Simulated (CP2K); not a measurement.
# C8H16 (SMILES C1CCCCCCC1) at PM6

What is the energy difference between two shapes of C8H16 at PM6? 

Program for the calculation: CP2K 2026.2.

2 further runs of the same task are left out: 1 that didn't finish, 1 set aside as unsound or not needed.

### 1 The system as given

C8H16 has 24 atoms, charge 0, and is taken as a singlet. SMILES: `C1CCCCCCC1`. The coordinates come from a GFN2-xTB relaxation. This is one conformer, not always the lowest.

Some bond lengths: C1–C2 1.527 Å, C2–C3 1.532 Å, C3–C4 1.534 Å, C4–C5 1.531 Å, C5–C6 1.531 Å, C6–C7 1.534 Å, C1–C8 1.527 Å, C7–C8 1.532 Å, C1–H9 1.089 Å, C1–H10 1.094 Å, C2–H11 1.094 Å, C2–H12 1.093 Å, C3–H13 1.089 Å, C3–H14 1.093 Å, C4–H15 1.091 Å, C4–H16 1.093 Å. Some angles: C1–C2–C3 116.7°, C2–C1–C8 116.4°, C2–C3–C4 115.0°, C3–C4–C5 114.6°, C4–C5–C6 117.2°, C5–C6–C7 114.6°, C6–C7–C8 115.0°, C1–C8–C7 116.7°, C1–C2–H11 107.0°, C1–C2–H12 109.1°.

### 2 Energy and forces at PM6

Input file molecule.xyz:

```xyz
24

C      1.192870     0.047480    -1.214610
C      1.264080    -1.313080    -0.524560
C      0.147220    -1.637980     0.473090
C     -1.266110    -1.260370     0.010320
C     -1.819160     0.025180     0.631590
C     -1.157830     1.343150     0.220460
C      0.279380     1.522710     0.727020
C      1.370270     1.271950    -0.319320
H      0.253190     0.129780    -1.759720
H      1.991580     0.074070    -1.962220
H      1.247150    -2.072380    -1.312160
H      2.224090    -1.402830    -0.009870
H      0.350640    -1.161660     1.431260
H      0.185710    -2.716170     0.651220
H     -1.297650    -1.190030    -1.077610
H     -1.950280    -2.064890     0.292870
H     -1.767600    -0.064900     1.720220
H     -2.878320     0.091150     0.364890
H     -1.773990     2.146270     0.633630
H     -1.188820     1.451310    -0.864550
H      0.406000     2.551100     1.076140
H      0.437510     0.882980     1.594240
H      2.332280     1.202000     0.194650
H      1.417770     2.145160    -0.977000
```

Input file calc.inp:

```
&GLOBAL
 PROJECT_NAME calc
 RUN_TYPE ENERGY_FORCE
 PRINT_LEVEL MEDIUM
&END GLOBAL

&FORCE_EVAL
 METHOD Quickstep
 &DFT
  CHARGE 0
  MULTIPLICITY 1
  &QS
   METHOD PM6
   EPS_DEFAULT 1.0E-10
   &SE
    &COULOMB
     CUTOFF [angstrom] 50
     RC_RANGE [angstrom] 0
    &END COULOMB
    &EXCHANGE
     CUTOFF [angstrom] 50
     RC_RANGE [angstrom] 0
    &END EXCHANGE
   &END SE
  &END QS
  &POISSON
   PERIODIC NONE
   POISSON_SOLVER ANALYTIC
  &END POISSON
  &SCF
   SCF_GUESS ATOMIC
   EPS_SCF 1.0E-06
   MAX_SCF 150
   ADDED_MOS 2
   &DIAGONALIZATION
    ALGORITHM STANDARD
   &END DIAGONALIZATION
   &MIXING
    METHOD DIRECT_P_MIXING
    ALPHA 0.4
   &END MIXING
  &END SCF
  &PRINT
   &MOMENTS
    PERIODIC F
    REFERENCE COM
    MAX_MOMENT 1
   &END MOMENTS
   &MO ON
    ENERGIES T
    OCCUPATION_NUMBERS T
    NDIGITS 6
    &EACH
     QS_SCF 0
    &END EACH
    ADD_LAST NUMERIC
   &END MO
   &HIRSHFELD OFF
   &END HIRSHFELD
  &END PRINT
 &END DFT
 &SUBSYS
  &CELL
   ABC [angstrom] 17.2 17.3 15.7
   PERIODIC NONE
  &END CELL
  &TOPOLOGY
   COORD_FILE_NAME molecule.xyz
   COORD_FILE_FORMAT XYZ
   &CENTER_COORDINATES
   &END CENTER_COORDINATES
  &END TOPOLOGY
 &END SUBSYS
 &PRINT
  &FORCES ON
  &END FORCES
 &END PRINT
&END FORCE_EVAL
```

Launch:

```bash
$ OMP_NUM_THREADS=1 cp2k.psmp calc.inp > calc.out
```

What it wrote:

```text
CP2K| version string:                                       CP2K version 2026.2
[...]
 GLOBAL| Method name                                                        CP2K
[...]
 GLOBAL| Run type                                                   ENERGY_FORCE
[...]
                             - Atoms:                                         24
[...]
                             - Spherical basis functions:                     48
[...]
 Number of electrons:                                                         48
[...]
     1 P_Mix/Diag. 0.40E+00    0.0     0.82682486       -29.0152440409 -2.90E+01
[...]
    15 DIIS/Diag.  0.12E-06    0.0     0.00000036       -44.0344356279 -2.83E-11
  *** SCF run converged in    15 steps ***
  Core-core repulsion energy [eV]:                           5708.99712731686668
  Core Hamiltonian energy [eV]:                             -1886.40108541805967
  Two-electron integral energy [eV]:                       -10041.66794535238114
  Electronic energy [eV]:                                   -6907.23505809425023
  Total energy [eV]:                                        -1198.23793077738333
  Atomic reference energy [eV]:                              1196.99759957186507
  Heat of formation [kcal/mol]:                               -28.60271935844068
[...]
 SE_DIPOLE| Moment [Debye]          0.03067077      -0.00307770       0.02049327
 SE_DIPOLE| Derivative [a.u.]       0.00000000       0.00000000       0.00000000
 ENERGY| Total FORCE_EVAL ( QS ) energy [hartree]            -44.034435627892606
 FORCES| Atomic forces [hartree/bohr]
 FORCES|   Atom     x               y               z               |f|
 FORCES|      1  9.78582175E-04 -4.02113255E-04  4.89484111E-03   5.00787257E-03
 FORCES|      2 -3.79148180E-03  3.17526555E-03  1.86377459E-03   5.28500721E-03
 FORCES|      3 -2.52692550E-03  3.03793310E-03 -5.20231166E-03   6.53287354E-03
 FORCES|      4  4.28146519E-03  3.17786157E-03  1.63899377E-03   5.57817613E-03
 FORCES|      5  4.57521958E-03 -2.46288055E-04 -5.38086112E-04   4.61333163E-03
 FORCES|      6  4.11151623E-03 -3.59245293E-03  1.01311927E-03   5.55307972E-03
 FORCES|      7 -2.80432051E-03 -1.87182963E-03 -5.65436383E-03   6.58329628E-03
 FORCES|      8 -3.92601652E-03 -3.13726376E-03  1.39404898E-03   5.21530461E-03
 FORCES|      9 -8.92076890E-03  7.32685480E-04 -5.13929618E-03   1.03213037E-02
 FORCES|     10  5.39086654E-03  4.23090156E-04 -8.19840945E-03   9.82111831E-03
 FORCES|     11  1.70130142E-03 -7.16092173E-03 -5.49849345E-03   9.18730955E-03
 FORCES|     12  7.25002525E-03 -1.66863990E-03  3.37367268E-03   8.16877546E-03
 FORCES|     13  2.90427455E-03  4.49746112E-03  8.15801673E-03   9.75782784E-03
[...]
```

Run time: 0.49 s. Hardware: 1 thread of Arm Neoverse N1, shared host; peak memory 0.14 GiB.

### 3 The distorted shape at the same level

Input file molecule.xyz:

```xyz
24

C      1.085153     0.126586    -1.147332
C      1.348926    -1.342897    -0.416227
C      0.183692    -1.699386     0.378931
C     -1.217449    -1.261192    -0.017994
C     -1.976566     0.008064     0.655113
C     -1.046533     1.356232     0.190237
C      0.219499     1.516870     0.782493
C      1.380654     1.344654    -0.326716
H      0.334864     0.080256    -1.895284
H      2.074379     0.071216    -1.998674
H      1.310331    -2.016320    -1.254042
H      2.254977    -1.401983    -0.075955
H      0.386490    -1.310977     1.529825
H      0.249756    -2.766447     0.636819
H     -1.276100    -1.166626    -1.040195
H     -1.889988    -2.135726     0.282553
H     -1.840891    -0.045032     1.769756
H     -2.893367     0.073158     0.421150
H     -1.693204     2.135146     0.753115
H     -1.121762     1.465556    -0.895681
H      0.426656     2.571444     1.128935
H      0.440252     0.867369     1.696910
H      2.233561     1.228817     0.230220
H      1.498604     2.122229    -1.025692
```

Input file molecule.inp:

```
&GLOBAL
  PROJECT_NAME molecule
  RUN_TYPE ENERGY_FORCE
  PRINT_LEVEL MEDIUM
&END
&FORCE_EVAL
  METHOD QUICKSTEP
  &DFT
    CHARGE 0
    MULTIPLICITY 1
    &QS
      METHOD PM6
      EPS_DEFAULT 1.0E-10
      &SE
        &COULOMB
          CUTOFF [angstrom] 50
          RC_RANGE [angstrom] 0
        &END
        &EXCHANGE
          CUTOFF [angstrom] 50
          RC_RANGE [angstrom] 0
        &END
      &END
    &END
    &POISSON
      PERIODIC NONE
      POISSON_SOLVER ANALYTIC
    &END
    &SCF
      SCF_GUESS ATOMIC
      EPS_SCF 1.0E-06
      MAX_SCF 150
      ADDED_MOS 2
      &DIAGONALIZATION
        ALGORITHM STANDARD
      &END
      &MIXING
        METHOD DIRECT_P_MIXING
        ALPHA 0.4
      &END
    &END
    &PRINT
      &MOMENTS
        PERIODIC F
        REFERENCE COM
        MAX_MOMENT 1
      &END
      &MO ON
        ENERGIES T
        OCCUPATION_NUMBERS T
        NDIGITS 6
        &EACH
          QS_SCF 0
        &END
        ADD_LAST NUMERIC
      &END
      &HIRSHFELD OFF
      &END
    &END
  &END
  &SUBSYS
    &CELL
      ABC [angstrom] 17.1 17.3 15.8
      PERIODIC NONE
    &END
    &TOPOLOGY
      COORD_FILE_NAME molecule.xyz
      COORD_FILE_FORMAT XYZ
      &CENTER_COORDINATES
      &END
    &END
  &END
  &PRINT
    &FORCES ON
    &END
  &END
&END
```

Launch:

```bash
$ OMP_NUM_THREADS=1 cp2k.psmp molecule.inp > molecule.out
```

What it wrote:

```text
CP2K| version string:                                       CP2K version 2026.2
[...]
 GLOBAL| Method name                                                        CP2K
[...]
 GLOBAL| Run type                                                   ENERGY_FORCE
[...]
                             - Atoms:                                         24
[...]
                             - Spherical basis functions:                     48
[...]
 Number of electrons:                                                         48
[...]
     1 P_Mix/Diag. 0.40E+00    0.0     0.82963806       -29.0761812379 -2.91E+01
[...]
    17 DIIS/Diag.  0.18E-06    0.0     0.00000057       -43.9146655636 -7.22E-12
  *** SCF run converged in    17 steps ***
  Core-core repulsion energy [eV]:                           5661.16548782649261
  Core Hamiltonian energy [eV]:                             -1881.58884846134879
  Two-electron integral energy [eV]:                        -9949.11092189641386
  Electronic energy [eV]:                                   -6856.14430940955572
  Total energy [eV]:                                        -1194.97882158306356
  Atomic reference energy [eV]:                              1196.99759957186507
  Heat of formation [kcal/mol]:                                46.55413006121375
[...]
 SE_DIPOLE| Moment [Debye]         -0.30678498       0.04432133      -0.15686674
 SE_DIPOLE| Derivative [a.u.]       0.00000000       0.00000000       0.00000000
 ENERGY| Total FORCE_EVAL ( QS ) energy [hartree]            -43.914665563588130
 FORCES| Atomic forces [hartree/bohr]
 FORCES|   Atom     x               y               z               |f|
 FORCES|      1  1.06196712E-01 -6.16536318E-02 -3.97595260E-02   1.29072584E-01
 FORCES|      2 -5.97455187E-02  7.01367784E-02 -8.17905877E-02   1.23200629E-01
 FORCES|      3 -1.56198144E-02  1.46770504E-02  1.08429752E-01   1.10527850E-01
 FORCES|      4 -3.67486008E-02 -4.73387974E-03  4.72492724E-02   6.00446752E-02
 FORCES|      5  1.56833105E-01  6.25871875E-04  1.59166753E-03   1.56842431E-01
 FORCES|      6 -1.36381576E-01 -2.44667239E-02  1.87991807E-02   1.39828338E-01
 FORCES|      7  1.06769443E-01  1.28867305E-02  1.26101999E-02   1.08281110E-01
 FORCES|      8 -5.69672967E-02 -3.08310824E-02  2.09662316E-02   6.80838556E-02
 FORCES|      9 -2.03512934E-02  3.91840723E-03  6.03238542E-03   2.15851508E-02
 FORCES|     10 -4.63496488E-02  5.09267356E-03  4.12190901E-02   6.22353489E-02
 FORCES|     11  6.78930141E-03 -1.54228756E-02 -2.32586494E-02   2.87214986E-02
 FORCES|     12  6.00758877E-02  8.98677515E-04  3.58719276E-02   6.99765324E-02
 FORCES|     13 -9.95833430E-03 -6.91758929E-03 -4.06637849E-02   4.24330634E-02
[...]
```

Run time: 0.49 s. Hardware: 1 thread of Arm Neoverse N1, shared host; peak memory 0.14 GiB.

### 4 Results

At PM6:

| quantity | value |
| --- | --- |
| first shape: total energy | -44.03444 Eh |
| first shape: dipole moment | 0.04 D |
| first shape: HOMO energy | -10.52 eV |
| first shape: LUMO energy | 4.36 eV |
| first shape: HOMO–LUMO gap | 14.88 eV |
| first shape: heat of formation at this unrelaxed shape | -28.6 kcal/mol |
| first shape: largest force on an atom | 0.531 eV/Å |
| distorted shape: total energy | -43.91467 Eh |
| distorted shape: dipole moment | 0.35 D |
| distorted shape: HOMO energy | -9.66 eV |
| distorted shape: LUMO energy | 3.41 eV |
| distorted shape: HOMO–LUMO gap | 13.08 eV |
| distorted shape: heat of formation at this unrelaxed shape | 46.6 kcal/mol |
| distorted shape: largest force on an atom | 8.065 eV/Å |
| energy change with the atoms displaced | 3.259 eV |

In words: With the atoms displaced the energy rises by 3.26 eV (75 kcal/mol). The first shape isn't relaxed at this level, so the change isn't measured from a minimum. The largest force (first shape) is 0.53 eV/Å: the shape isn't a stationary point for this species at this level.
